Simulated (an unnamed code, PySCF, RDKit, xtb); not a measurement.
# CH3F2Si: from the formula to a structure, part 2 of 2

Given the formula CH3F2Si (odd number of electrons) and nothing else, which arrangement of the atoms is the most stable in the gas at 298.15 K, and what are its properties?

xtb, the unnamed code and PySCF; isolated molecules. The steps go on from the part before.

### Step 11. c407a at MP2/def2-TZVPP

input.yaml reads:

```yaml
crystal:
  periodic: [false, false, false]
  atoms:
    - {symbol: C, position_ang: [-0.207677, 1.118105, -0.617240]}
    - {symbol: F, position_ang: [0.337150, -0.039018, 1.939700]}
    - {symbol: F, position_ang: [1.271915, -1.286956, -0.168905]}
    - {symbol: Si, position_ang: [-0.028765, -0.460546, 0.396167]}
    - {symbol: H, position_ang: [0.740807, 1.690873, -0.539944]}
    - {symbol: H, position_ang: [-0.400275, 0.879761, -1.681351]}
    - {symbol: H, position_ang: [-1.038118, 1.739381, -0.229072]}
basis:
  gaussian:
    orbitals: def2-TZVPP
total_charge: 0
magnetization:
  spin_polarized: true
  initial_magnetization: 1
correlation:
  method: mp2
  frozen_orbitals: {Si: 5, F: 1, H: 0, C: 1}
```

Started as:

```sh
$ dft run input.yaml --threads 1 --pin off --max-ram 2610MiB --events-out events.jsonl --progress --plain --runs-dir runs
```

Output:

```text
Warning: RAYON_NUM_THREADS=1 ignored (pool sized by the plan → 1); use --threads N
Functional definition: HF
  name "HF"
  exchange = exact_x
  correlation = 0
1076 factors; integrals over basis functions are off by at most 9.4e-4 eV
mean field evaluation 1: about -14354.3705 eV, gradient 2.9e1 eV
mean field evaluation 2: about -14354.3757 eV, gradient 2.9e1 eV
mean field evaluation 4: about -14357.8881 eV, gradient 2.8e0 eV
mean field evaluation 8: about -14357.9942 eV, gradient 1.9e-1 eV
mean field -14357.99504785 eV, -527.6465858098 hartree, gradient 3.3e-6 eV, S^2 0.754109; 0 other end points of the search recorded, 0 dependent functions left out
8 core orbitals not correlated: weight in the atoms' cores, before any rotation towards them, 1.000 or more for the frozen orbitals, at most 0.000 for the correlated occupied ones
reference -14357.99504785 eV, -527.6465858098 hartree; 13, 12 occupied and 156, 157 virtual orbitals, 1076 factors
second order -21.07250582 eV of doubles, -0.00000000 eV of singles
Total energy: -14379.06755366 eV, -528.4209861151 hartree
```

Wall time 5.4 s (1 thread of Arm Neoverse V2, shared host).

### Step 12. c255a at CCSD(T)/def2-SVP

input.yaml reads:

```yaml
basis:
  gaussian:
    orbitals: def2-SVP
crystal:
  periodic: [false, false, false]
  atoms:
    - symbol: C
      position_ang: [-0.602913, 1.379531, -0.351885]
    - symbol: F
      position_ang: [1.023798, -0.017671, 1.541363]
    - symbol: F
      position_ang: [-0.206448, -1.420883, -0.275555]
    - symbol: Si
      position_ang: [0.563774, -0.004973, -0.025700]
    - symbol: H
      position_ang: [-0.272864, 2.351737, -0.756187]
    - symbol: H
      position_ang: [-1.682033, 1.303854, -0.133197]
    - symbol: H
      position_ang: [1.798620, 0.034299, -0.861818]
magnetization:
  spin_polarized: true
  initial_magnetization: 1
correlation:
  method: ccsd_t
  frozen_orbitals: {Si: 5, F: 1, H: 0, C: 1}
scf:
  omitted_lower_state_checks: [cluster_reference]
```

Started as:

```sh
$ dft run input.yaml --threads 1 --pin off --max-ram 2610MiB --events-out events.jsonl --progress --plain --runs-dir runs
```

Output, cut to the lines that bear on the results:

```text
Warning: RAYON_NUM_THREADS=1 ignored (pool sized by the plan → 1); use --threads N
Functional definition: HF
  name "HF"
[...]
726 factors; integrals over basis functions are off by at most 1.1e-3 eV
[...]
mean field -14346.70280248 eV, -527.2316034468 hartree, gradient 3.0e-6 eV, S^2 0.759682; 0 other end points of the search recorded, 0 dependent functions left out
8 core orbitals not correlated: weight in the atoms' cores, before any rotation towards them, 1.000 or more for the frozen orbitals, at most 0.000 for the correlated occupied ones
reference -14346.70280248 eV, -527.2316034468 hartree; 13, 12 occupied and 54, 55 virtual orbitals, 726 factors
second order -15.70147082 eV of doubles, -0.00000000 eV of singles
cycle   1  -16.07435716 eV  change   -3.7e-1 eV  update   8.9e-2
[...]
cycle  10  -16.53020480 eV  change   -6.1e-7 eV  update   7.7e-6
perturbative correction -0.28649394 eV, -0.0105284581 hartree
Total energy: -14363.51950122 eV, -527.8496057268 hartree
Checks for a lower state left out: cluster_reference
```

Wall time 13 s (1 thread of Arm Neoverse V2, shared host).

### Step 13. The ranking

Energies in kcal/mol from c407a; G adds the thermal terms to the CCSD(T)/def2-SVP + MP2/def2-TZVPP - MP2/def2-SVP energy. The columns left of the relaxed level are at the tight-binding geometries.

| label | SMILES | spin | GFN2-xTB | HF/STO-3G | r2SCAN-D4/def2-SVP | PBE-D3(BJ)/def2-SVP | HF/def2-SVP | MP2/def2-SVP | CCSD(T)/def2-SVP + MP2/def2-TZVPP - MP2/def2-SVP | G | share at equilibrium | T1 |
| --- | --- | --- | --- | --- | --- | --- | --- | --- | --- | --- | --- | --- |
| c407a | C[Si](F)F | doublet | 0.0 | 0.0 | 0.0 | 0.0 | 0.0 | 0.0 | 0.0 | 0.0 | 99.9 % | 0.014 |
| c255a | [CH2][SiH](F)F | doublet | 6.9 | 7.5 | 8.0 | 12.3 | -0.7 | 8.8 | 7.1 | 3.9 | 0.1 % | 0.012 |
| c657c | FC[SiH]F | doublet | 39.1 | 31.6 | 60.2 | 56.8 | 58.3 | 62.7 | 63.9 | 62.0 | < 0.1 % | 0.013 |

Lowest found: c407a, `C[Si](F)F`, a doublet of point group Cs. Bond lengths: C1–Si4 1.884 Å, F2–Si4 1.641 Å, F3–Si4 1.641 Å, C1–H5 1.111 Å, C1–H6 1.107 Å, C1–H7 1.107 Å. Angles: C1–Si4–F2 108.2°, C1–Si4–F3 108.2°, F2–Si4–F3 106.0°, Si4–C1–H5 108.3°, Si4–C1–H6 110.7°, Si4–C1–H7 110.7°, H5–C1–H6 109.0°, H5–C1–H7 109.1°, H6–C1–H7 109.1°.

```xyz
7

C    -0.2077    1.1181   -0.6172
F     0.3372   -0.0390    1.9397
F     1.2719   -1.2870   -0.1689
Si   -0.0288   -0.4605    0.3962
H     0.7408    1.6909   -0.5399
H    -0.4003    0.8798   -1.6814
H    -1.0381    1.7394   -0.2291
```

### Step 14. Density, orbitals and dipole (PBE0/def2-TZVPD)

input.yaml reads:

```yaml
crystal:
  periodic: [false, false, false]
  atoms:
    - {symbol: C, position_ang: [-0.207677, 1.118105, -0.617240]}
    - {symbol: F, position_ang: [0.337150, -0.039018, 1.939700]}
    - {symbol: F, position_ang: [1.271915, -1.286956, -0.168905]}
    - {symbol: Si, position_ang: [-0.028765, -0.460546, 0.396167]}
    - {symbol: H, position_ang: [0.740807, 1.690873, -0.539944]}
    - {symbol: H, position_ang: [-0.400275, 0.879761, -1.681351]}
    - {symbol: H, position_ang: [-1.038118, 1.739381, -0.229072]}
basis:
  gaussian:
    orbitals: def2-TZVPD
magnetization:
  spin_polarized: true
  initial_magnetization: 1
hamiltonian:
  xc: pbe0
output: {forces: true, orbitals: {seedname: orbitals}}
```

Started as:

```sh
$ dft run input.yaml --threads 1 --pin off --max-ram 2610MiB --events-out events.jsonl --progress --plain --runs-dir runs
```

Output, cut to the lines that bear on the results:

```text
Warning: RAYON_NUM_THREADS=1 ignored (pool sized by the plan → 1); use --threads N
Functional definition: PBE0
  name "PBE0"
[...]
1017 factors; their error is unknown
[...]
mean field -14393.10510528 eV, -528.9368566221 hartree, gradient 3.4e-5 eV, S^2 0.751858; 0 other end points of the search recorded, 0 dependent functions left out
[...]
reference -14393.10514883 eV, -528.9368582222 hartree; 21, 20 occupied and 166, 167 virtual orbitals, 1017 factors
Total energy: -14393.10514883 eV, -528.9368582222 hartree
Atom 0 at    -0.207677     1.118105    -0.617240 Å, force     0.000030     0.115363    -0.068764 eV/Å
Atom 1 at     0.337150    -0.039018     1.939700 Å, force    -0.270793    -0.352438    -1.209771 eV/Å
Atom 2 at     1.271915    -1.286956    -0.168905 Å, force    -1.015012     0.640907     0.468530 eV/Å
Atom 3 at    -0.028765    -0.460546     0.396167 Å, force     1.249158     0.098474     0.496223 eV/Å
Atom 4 at     0.740807     1.690873    -0.539944 Å, force    -0.448106    -0.282049    -0.028720 eV/Å
Atom 5 at    -0.400275     0.879761    -1.681351 Å, force     0.089625     0.095154     0.518256 eV/Å
Atom 6 at    -1.038118     1.739381    -0.229072 Å, force     0.395099    -0.315411    -0.175753 eV/Å
Dipole moment:    -0.296394     0.280972    -0.297722 e Å
```

Run time: 10 s. Hardware: 1 thread of Arm Neoverse V2, shared host.

### Step 15. Frequencies after a tight-binding relaxation (GFN2-xTB)

start.xyz reads:

```xyz
7
c407a
C     -0.207677     1.118105    -0.617240
F      0.337150    -0.039018     1.939700
F      1.271915    -1.286956    -0.168905
Si    -0.028765    -0.460546     0.396167
H      0.740807     1.690873    -0.539944
H     -0.400275     0.879761    -1.681351
H     -1.038118     1.739381    -0.229072
```

Started as:

```sh
$ xtb start.xyz --gfn 2 --ohess tight --uhf 1
```

Output, cut to the lines that bear on the results:

```text
* xtb version 6.7.1
[...]
          :  # basis functions                  25          :
[...]
          :  # electrons                        25          :
[...]
          :  Hamiltonian                  GFN2-xTB          :
[...]
          :  net charge                          0          :
          :  unpaired electrons                  1          :
[...]
   *** convergence criteria satisfied after 12 iterations ***
[...]
   *** GEOMETRY OPTIMIZATION CONVERGED AFTER 7 ITERATIONS ***
[...]
   *** convergence criteria satisfied after 3 iterations ***
[...]
         ::                     SUMMARY                     ::
         :::::::::::::::::::::::::::::::::::::::::::::::::::::
         :: total energy             -14.913540972808 Eh    ::
         :: gradient norm              0.000073716263 Eh/a0 ::
         :: HOMO-LUMO gap              4.096132312340 eV    ::
         ::.................................................::
         :: SCC energy               -15.000521343961 Eh    ::
         :: -> isotropic ES            0.032852015208 Eh    ::
         :: -> anisotropic ES          0.000149551441 Eh    ::
         :: -> anisotropic XC          0.000026308363 Eh    ::
         :: -> dispersion             -0.002947791510 Eh    ::
         :: repulsion energy           0.086980371153 Eh    ::
         :: add. restraining           0.000000000000 Eh    ::
         :: total charge               0.000000000000 e     ::
         :::::::::::::::::::::::::::::::::::::::::::::::::::::
[...]
        13        1.0000           -0.3249391              -8.8420 (HOMO)
        14                         -0.1744090              -4.7459 (LUMO)
[...]
     #   Z          covCN         q      C6AA      α(0)
     1   6          3.651    -0.179    24.355     7.088
     2   9          0.705    -0.257    11.849     4.065
     3   9          0.705    -0.257    11.849     4.065
     4  14          2.286     0.547   175.519    28.558
     5   1          0.925     0.053     2.283     2.363
     6   1          0.925     0.046     2.372     2.409
     7   1          0.925     0.046     2.372     2.409
[...]
          | TOTAL ENERGY              -14.913540972811 Eh   |
          | TOTAL ENTHALPY            -14.865591228160 Eh   |
          | TOTAL FREE ENERGY         -14.901209600013 Eh   |
          | GRADIENT NORM               0.000073615735 Eh/α |
[...]
```

### Step 16. Electronic excitations (TD-CAM-B3LYP/def2-SVPD)

mol.xyz reads:

```xyz
7

C     -0.207677     1.118105    -0.617240
F      0.337150    -0.039018     1.939700
F      1.271915    -1.286956    -0.168905
Si    -0.028765    -0.460546     0.396167
H      0.740807     1.690873    -0.539944
H     -0.400275     0.879761    -1.681351
H     -1.038118     1.739381    -0.229072
```

calc.py reads:

```python
from pyscf import gto, dft, tdscf

mol = gto.M(
    atom='mol.xyz',
    verbose=3,
    max_memory=1860,
    spin=1,
    charge=0,
    basis='def2-svpd',
)

mf = dft.UKS(mol)
mf.xc = 'cam-b3lyp'
mf = mf.density_fit(auxbasis='def2-universal-jkfit')
mf.max_cycle = 100
mf.grids.level = 2
mf.kernel()
if not mf.converged:
    mf = mf.newton().run(mf.mo_coeff, mf.mo_occ)

energy = mf.e_tot
print('E(%s) = %.9f' % ('CAM-B3LYP', energy))

td = tdscf.TDA(mf)
td.nstates = 5
td.kernel()
td.analyze()
roots = td.e * 27.211386
osc = td.oscillator_strength()
print('state   eV      nm      f')
for i, (w, f) in enumerate(zip(roots, osc), 1):
    print('%3d %9.4f %8.1f %9.5f' % (i, w, 1239.842 / w, f))
```

Started as:

```sh
$ OMP_NUM_THREADS=1 python calc.py
```

Output:

```text
WARN: HOMO -0.176058635935461 >= LUMO -0.17605863593546

converged SCF energy = -528.851509461817  <S^2> = 0.75180203  2S+1 = 2.0018012
E(CAM-B3LYP) = -528.851509462
```

The run was cut off at its time limit.

### Step 17. The cation at the same geometry (PBE0/def2-TZVPD)

Edit input.yaml of step 14 so:

```diff
@@ -11,9 +11,4 @@
 basis:
-  gaussian:
-    orbitals: def2-TZVPD
-magnetization:
-  spin_polarized: true
-  initial_magnetization: 1
-hamiltonian:
-  xc: pbe0
-output: {forces: true, orbitals: {seedname: orbitals}}
+  gaussian: {orbitals: def2-TZVPD}
+total_charge: 1
+hamiltonian: {xc: pbe0}
```

Started as:

```sh
$ dft run input.yaml --threads 1 --pin off --max-ram 2610MiB --events-out events.jsonl --progress --plain --runs-dir runs
```

Output:

```text
Warning: RAYON_NUM_THREADS=1 ignored (pool sized by the plan → 1); use --threads N
Functional definition: PBE0
  name "PBE0"
  parameter a = 0.25
  parameter kappa = 0.804
  parameter beta = 0.06672455060314922
  exchange = (1 - a)*pbe_x(kappa = kappa, mu = beta*pi^2/3) + a*exact_x
  correlation = pbe_c(beta = beta)
1017 factors; their error is unknown
mean field evaluation 1: about -14367.8505 eV, gradient 9.8e1 eV
mean field evaluation 2: about -14328.7352 eV, gradient 1.8e2 eV
mean field evaluation 4: about -14383.5289 eV, gradient 1.2e1 eV
mean field evaluation 8: about -14383.8908 eV, gradient 3.1e-1 eV
mean field evaluation 16: about -14383.8910 eV, gradient 2.6e-5 eV
mean field -14383.89097205 eV, -528.5982434713 hartree, gradient 2.6e-5 eV, S^2 0.000000; 0 other end points of the search recorded, 0 dependent functions left out
reference -14383.89101115 eV, -528.5982449082 hartree; 20, 20 occupied and 167, 167 virtual orbitals, 1017 factors
Total energy: -14383.89101115 eV, -528.5982449082 hartree
```

It took 4.8 s on 1 thread of Arm Neoverse V2, shared host.

Difference from the parent: 9.21 eV. Only this spin of the product was run; a higher spin can lie lower.

### Step 18. The anion at the same geometry (PBE0/def2-TZVPD)

Edit input.yaml of step 17 so:

```diff
@@ -12,3 +12,4 @@
   gaussian: {orbitals: def2-TZVPD}
-total_charge: 1
+total_charge: -1
 hamiltonian: {xc: pbe0}
+scf: {lower_state_search: off}
```

Started as:

```sh
$ dft run input.yaml --threads 1 --pin off --max-ram 2610MiB --events-out events.jsonl --progress --plain --runs-dir runs
```

Output, cut to the lines that bear on the results:

```text
Warning: RAYON_NUM_THREADS=1 ignored (pool sized by the plan → 1); use --threads N
Functional definition: PBE0
  name "PBE0"
[...]
1017 factors; their error is unknown
[...]
mean field -14394.07726757 eV, -528.9725829274 hartree, gradient 3.6e-6 eV, S^2 0.000000; 0 other end points of the search recorded, 0 dependent functions left out
reference -14394.07730090 eV, -528.9725841519 hartree; 21, 21 occupied and 166, 166 virtual orbitals, 1017 factors
Total energy: -14394.07730090 eV, -528.9725841519 hartree
Checks for a lower state left out: stability, starts, cluster_reference, orbital_swaps, neighbouring_geometries, increment
```

It took 3.3 s on 1 thread of Arm Neoverse V2, shared host.

Parent less the species with the added electron: 0.97 eV.

### Step 19. The quartet at the same geometry (PBE0/def2-TZVPD)

Edit input.yaml of step 18 so:

```diff
@@ -12,4 +12,3 @@
   gaussian: {orbitals: def2-TZVPD}
-total_charge: -1
+magnetization: {spin_polarized: true, initial_magnetization: 3}
 hamiltonian: {xc: pbe0}
-scf: {lower_state_search: off}
```

Started as:

```sh
$ dft run input.yaml --threads 1 --pin off --max-ram 2610MiB --events-out events.jsonl --progress --plain --runs-dir runs
```

Output:

```text
Warning: RAYON_NUM_THREADS=1 ignored (pool sized by the plan → 1); use --threads N
Functional definition: PBE0
  name "PBE0"
  parameter a = 0.25
  parameter kappa = 0.804
  parameter beta = 0.06672455060314922
  exchange = (1 - a)*pbe_x(kappa = kappa, mu = beta*pi^2/3) + a*exact_x
  correlation = pbe_c(beta = beta)
1017 factors; their error is unknown
mean field evaluation 1: about -14378.4855 eV, gradient 3.4e1 eV
mean field evaluation 2: about -14375.6468 eV, gradient 4.0e1 eV
mean field evaluation 4: about -14383.7912 eV, gradient 6.1e0 eV
mean field evaluation 8: about -14383.9715 eV, gradient 2.5e-1 eV
mean field evaluation 16: about -14383.9783 eV, gradient 2.1e-1 eV
mean field evaluation 32: about -14383.2511 eV, gradient 8.9e0 eV
mean field -14384.39855071 eV, -528.6168966432 hartree, gradient 6.4e-6 eV, S^2 3.755317; 5 other end points of the search recorded, 0 dependent functions left out
reference -14384.39859079 eV, -528.6168981160 hartree; 22, 19 occupied and 165, 168 virtual orbitals, 1017 factors
Total energy: -14384.39859079 eV, -528.6168981160 hartree
```

It took 26 s on 1 thread of Arm Neoverse V2, shared host.

It lies 8.71 eV above the doublet.

### Step 20. Stability of the SCF solution (PBE0/def2-SVP)

geometry.xyz reads:

```xyz
7

C     -0.207677     1.118105    -0.617240
F      0.337150    -0.039018     1.939700
F      1.271915    -1.286956    -0.168905
Si    -0.028765    -0.460546     0.396167
H      0.740807     1.690873    -0.539944
H     -0.400275     0.879761    -1.681351
H     -1.038118     1.739381    -0.229072
```

run.py reads:

```python
# C[Si](F)F
from pyscf import gto, dft

mol = gto.M(
    atom='geometry.xyz',
    max_memory=1860,
    basis='def2-svp',
    spin=1,
    charge=0,
    verbose=3,
)

mf = dft.UKS(mol)
mf.xc = 'pbe0'
mf = mf.density_fit(auxbasis='def2-universal-jkfit')
mf.grids.level = 3
mf.max_cycle = 100
mf.kernel()
if not mf.converged:
    mf = mf.newton().run(mf.mo_coeff, mf.mo_occ)

e_final = mf.e_tot
print('E = %.10f Eh' % e_final)
mo_i, mo_e, stable_i, stable_e = mf.stability(internal=True, external=True, return_status=True)
print('stable: internal', stable_i, 'external', stable_e)
```

Started as:

```sh
$ OMP_NUM_THREADS=1 python run.py
```

Output:

```text
WARN: HOMO -0.183798666537535 >= LUMO -0.183798666537534

converged SCF energy = -528.526747505752  <S^2> = 0.75153828  2S+1 = 2.0015377
E = -528.5267475058 Eh
<class 'pyscf.df.df_jk.DFUKS'> wavefunction is stable in the internal stability analysis
<class 'pyscf.df.df_jk.DFUKS'> wavefunction is stable in the real -> complex stability analysis
<class 'pyscf.df.df_jk.DFUKS'> wavefunction has an UHF/UKS -> GHF/GKS instability
stable: internal True external False
```

The stability test raises a flag; for an open shell a flag towards a general spinor solution can be the free rotation of the spin.

### Step 21. What came out

The summary covers parts 1 to 2.

```
                                                      quantity                                                                   value
                                        lowest structure found                                                  C[Si](F)F, doublet, Cs
                                                 next finalist                       [CH2][SiH](F)F, doublet, 3.9 kcal/mol higher in G
                     share at equilibrium, among the finalists                                                                  99.9 %
                                                        funnel  19 starts, 9 minima at GFN2-xTB, 5 screening runs, 3 relaxed, 3 ranked
harmonic wavenumbers, lowest and highest (PBE-D3(BJ)/def2-SVP)                                                       120 and 3104 cm⁻¹
                           rotational constants, same geometry                                             0.2223, 0.2035, 0.1196 cm⁻¹
                               dipole moment (PBE0/def2-TZVPD)                                                                  2.43 D
          HOMO energy (highest over α and β) (PBE0/def2-TZVPD)                                                                -6.80 eV
           LUMO energy (lowest over α and β) (PBE0/def2-TZVPD)                                                                -2.74 eV
            vertical ionisation energy (to the singlet cation)                                                                 9.21 eV
                                    vertical electron affinity                                                                 0.97 eV
                                 vertical quartet less doublet                                                                +8.71 eV
```

In words: The search ends on `C[Si](F)F`. Among the finalists first place is clear (3.9 kcal/mol); structures outside the list aren't covered. GFN2-xTB, HF/STO-3G, r2SCAN-D4/def2-SVP, PBE-D3(BJ)/def2-SVP and MP2/def2-SVP already put its bonding pattern lowest among the structures in one piece; HF/def2-SVP favours the doublet [CH2][SiH](F)F. The stability test raises a flag; for an open shell a flag towards a general spinor solution can be the free rotation of the spin. The search is not exhaustive (a finite list of starts, one conformer a finalist), so a lower isomer can't be ruled out. Patterns outside the rules of the enumeration were met only by chance.
